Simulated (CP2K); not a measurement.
# CH3IMg (MgMeI): GFN2-xTB

Aim: the vertical electron affinity of CH3IMg (MgMeI) at GFN2-xTB, from 2 runs. 

The results are computed with CP2K 2026.2.

3 further runs of the same task are left out: 1 that didn't finish, 2 set aside as unsound or not needed.

### 1 The structure to begin with

CH3IMg has 6 atoms, charge 0, and is taken as a singlet. SMILES: `[CH3][Mg][I]`. The shape comes from GFN2-xTB, which is rough for such elements, and wasn't checked as a minimum.

Bond lengths: Mg1–C2 2.075 Å, Mg1–I6 2.629 Å, C2–H3 1.088 Å, C2–H4 1.088 Å, C2–H5 1.088 Å. Angles: C2–Mg1–I6 178.9°, Mg1–C2–H3 111.6°, Mg1–C2–H4 111.2°, Mg1–C2–H5 111.5°, H3–C2–H4 107.5°, H3–C2–H5 107.4°, H4–C2–H5 107.5°.

### 2 Energy and forces at GFN2-xTB

mol.inp

```
&GLOBAL
  PROJECT_NAME mol
  RUN_TYPE ENERGY_FORCE
  PRINT_LEVEL MEDIUM
&END
&FORCE_EVAL
  METHOD QUICKSTEP
  &DFT
    ! Quickstep
    &QS
      METHOD XTB
      EPS_DEFAULT 1.0E-10
      &XTB
        GFN_TYPE TBLITE
        &TBLITE
          METHOD GFN2
        &END
        CHECK_ATOMIC_CHARGES F
      &END
    &END
    &POISSON
      PERIODIC NONE
      POISSON_SOLVER ANALYTIC
    &END
    &SCF
      SCF_GUESS ATOMIC
      EPS_SCF 1.0E-06
      MAX_SCF 150
      ADDED_MOS 4
      &DIAGONALIZATION
        ALGORITHM STANDARD
      &END
      &MIXING
        METHOD DIRECT_P_MIXING
        ALPHA 0.4
      &END
      &SMEAR ON
        METHOD FERMI_DIRAC
        ELECTRONIC_TEMPERATURE [K] 300
      &END
    &END
    ! extra output
    &PRINT
      &MOMENTS
        PERIODIC F
        REFERENCE COM
        MAX_MOMENT 1
      &END
      &MO ON
        ENERGIES T
        OCCUPATION_NUMBERS T
        NDIGITS 6
        &EACH
          QS_SCF 0
        &END
        ADD_LAST NUMERIC
      &END
      &HIRSHFELD OFF
      &END
    &END
  &END
  &SUBSYS
    &CELL
      ABC 17.6 17.7 21.1
      PERIODIC NONE
    &END
    &COORD
      Mg    -0.016250     0.014260    -1.143670
      C      0.001480    -0.001140     0.930970
      H     -0.439180     0.905320     1.341500
      H      1.016400    -0.073900     1.315890
      H     -0.559330    -0.844360     1.327790
      I     -0.003120    -0.000170    -3.772480
    &END
    &TOPOLOGY
      &CENTER_COORDINATES
      &END
    &END
  &END
  &PRINT
    &FORCES ON
    &END
  &END
&END
```

Launch:

```bash
$ OMP_NUM_THREADS=1 cp2k.psmp -i mol.inp > mol.out 2>&1
```

The program printed:

```text
CP2K| version string:                                       CP2K version 2026.2
[...]
 GLOBAL| Method name                                                        CP2K
[...]
 GLOBAL| Run type                                                   ENERGY_FORCE
[...]
                             - Atoms:                                          6
[...]
                             - Spherical basis functions:                     25
[...]
 Number of electrons:                                                         16
[...]
  *** SCF run converged in    25 steps ***
[...]
  Fermi energy:                                                -0.29989988130909
[...]
 TB_DIPOLE| Moment [Debye]         -0.03018357       0.03014641       2.53920488
 TB_DIPOLE| Derivative [a.u.]       0.00000000       0.00000000       0.00000000
[...]
 ENERGY| Total FORCE_EVAL ( QS ) energy [hartree]             -8.053658622360574
 FORCES| Atomic forces [hartree/bohr]
 FORCES|   Atom     x               y               z               |f|
 FORCES|      1 -4.64133161E-05  5.25768246E-07 -2.57081424E-04   2.61238073E-04
 FORCES|      2 -9.72361184E-05  3.51146852E-04  6.18195273E-04   7.17582309E-04
 FORCES|      3  1.85959769E-04 -2.80740929E-04 -2.01306113E-04   3.92327231E-04
 FORCES|      4 -4.26058422E-05  1.18110284E-05 -3.19405906E-05   5.45431894E-05
 FORCES|      5 -9.87623570E-06 -7.77012159E-05 -7.73723284E-05   1.10097667E-04
 FORCES|      6  1.01717430E-05 -5.04150418E-06 -5.04948170E-05   5.17552670E-05
 FORCES| Sum    -3.08658806E-18  4.96996582E-17 -6.50521303E-18
 FORCES| Total atomic force                                       5.02185309E-17
[...]
```

It took 0.24 s on 1 thread of Arm Neoverse V2, shared host.

### 3 The doublet anion at the same level

mol.inp

```
&GLOBAL
  PROJECT mol
  RUN_TYPE ENERGY_FORCE
  PRINT_LEVEL MEDIUM
&END GLOBAL

&FORCE_EVAL
  METHOD QS
  &DFT
    CHARGE -1
    MULTIPLICITY 2
    UNRESTRICTED_KOHN_SHAM T
    &QS
      METHOD XTB
      EPS_DEFAULT 1.0E-10
      &XTB
        GFN_TYPE TBLITE
        &TBLITE
          METHOD GFN2
        &END TBLITE
        CHECK_ATOMIC_CHARGES F
      &END XTB
    &END QS
    &POISSON
      PERIODIC NONE
      POISSON_SOLVER ANALYTIC
    &END POISSON
    &SCF
      SCF_GUESS ATOMIC
      EPS_SCF 1.0E-06
      MAX_SCF 150
      ADDED_MOS 4
      &DIAGONALIZATION
        ALGORITHM STANDARD
      &END DIAGONALIZATION
      &MIXING
        METHOD DIRECT_P_MIXING
        ALPHA 0.4
      &END MIXING
      &SMEAR ON
        METHOD FERMI_DIRAC
        ELECTRONIC_TEMPERATURE [K] 300
      &END SMEAR
    &END SCF
    &PRINT
      &MOMENTS
        PERIODIC F
        REFERENCE COM
        MAX_MOMENT 1
      &END MOMENTS
      &MO ON
        ENERGIES T
        OCCUPATION_NUMBERS T
        NDIGITS 6
        &EACH
          QS_SCF 0
        &END EACH
        ADD_LAST NUMERIC
      &END MO
      &HIRSHFELD OFF
      &END HIRSHFELD
    &END PRINT
  &END DFT
  &SUBSYS
    &CELL
      ABC [angstrom] 17.6 17.7 21.1
      PERIODIC NONE
    &END CELL
    &COORD
      Mg    -0.016250     0.014260    -1.143670
      C      0.001480    -0.001140     0.930970
      H     -0.439180     0.905320     1.341500
      H      1.016400    -0.073900     1.315890
      H     -0.559330    -0.844360     1.327790
      I     -0.003120    -0.000170    -3.772480
    &END COORD
    &TOPOLOGY
      &CENTER_COORDINATES
      &END CENTER_COORDINATES
    &END TOPOLOGY
  &END SUBSYS
  &PRINT
    &FORCES ON
    &END FORCES
  &END PRINT
&END FORCE_EVAL
```

Launch:

```bash
$ OMP_NUM_THREADS=1 cp2k.psmp -i mol.inp > mol.out 2>&1
```

The program printed:

```text
CP2K| version string:                                       CP2K version 2026.2
[...]
 GLOBAL| Method name                                                        CP2K
[...]
 GLOBAL| Run type                                                   ENERGY_FORCE
[...]
                             - Atoms:                                          6
[...]
                             - Spherical basis functions:                     25
[...]
 Number of electrons:                                                          9
[...]
  *** SCF run converged in    17 steps ***
[...]
  Fermi energy:                                                -0.04816419291766
[...]
 TB_DIPOLE| Moment [Debye]         -0.03512896       0.02659826      -6.83818370
 TB_DIPOLE| Derivative [a.u.]       0.00000000       0.00000000       0.00000000
[...]
 ENERGY| Total FORCE_EVAL ( QS ) energy [hartree]             -8.215350909509965
 FORCES| Atomic forces [hartree/bohr]
 FORCES|   Atom     x               y               z               |f|
 FORCES|      1 -2.46268375E-04  2.25741734E-04  1.86738000E-02   1.86767881E-02
 FORCES|      2 -2.23103707E-04  4.03735622E-04 -5.11676798E-03   5.13751810E-03
 FORCES|      3 -1.90746594E-03  4.11674739E-03  6.66999420E-03   8.06689891E-03
 FORCES|      4  4.90158769E-03 -3.81333947E-04  6.69850765E-03   8.30909034E-03
 FORCES|      5 -2.66353743E-03 -4.20999673E-03  6.73699075E-03   8.37887513E-03
 FORCES|      6  1.38787758E-04 -1.54894065E-04 -3.36625246E-02   3.36631671E-02
 FORCES| Sum    -2.60208521E-18  7.01207755E-17  2.77555756E-17
 FORCES| Total atomic force                                       7.54590351E-17
[...]
```

It took 0.24 s on 1 thread of Arm Neoverse V2, shared host.

### 4 Results

Level: GFN2-xTB.

| quantity | value |
| --- | --- |
| singlet CH3IMg: total energy | -8.05366 Eh |
| singlet CH3IMg: dipole moment (from atomic charges alone) | 2.54 D |
| singlet CH3IMg: HOMO energy | -10.32 eV |
| singlet CH3IMg: LUMO energy | -7.26 eV |
| singlet CH3IMg: HOMO–LUMO gap | 3.06 eV |
| singlet CH3IMg: largest force on an atom | 0.037 eV/Å |
| doublet anion: total energy | -8.21535 Eh |
| doublet anion: HOMO energy (highest over α and β) | -1.55 eV |
| doublet anion: LUMO energy (lowest over α and β) | -1.07 eV |
| doublet anion: largest force on an atom | 1.731 eV/Å |
| vertical electron affinity (to the doublet anion) | 4.400 eV |

In words: At fixed nuclei the extra electron is bound by 4.40 eV (101 kcal/mol). A minimal valence basis can't be trusted even for the sign of an electron affinity. No empirical shift is applied, and without it xTB methods put this difference several eV too high. The dipole (singlet CH3IMg) comes from point charges on the atoms alone, without atomic dipoles, so it is partial.
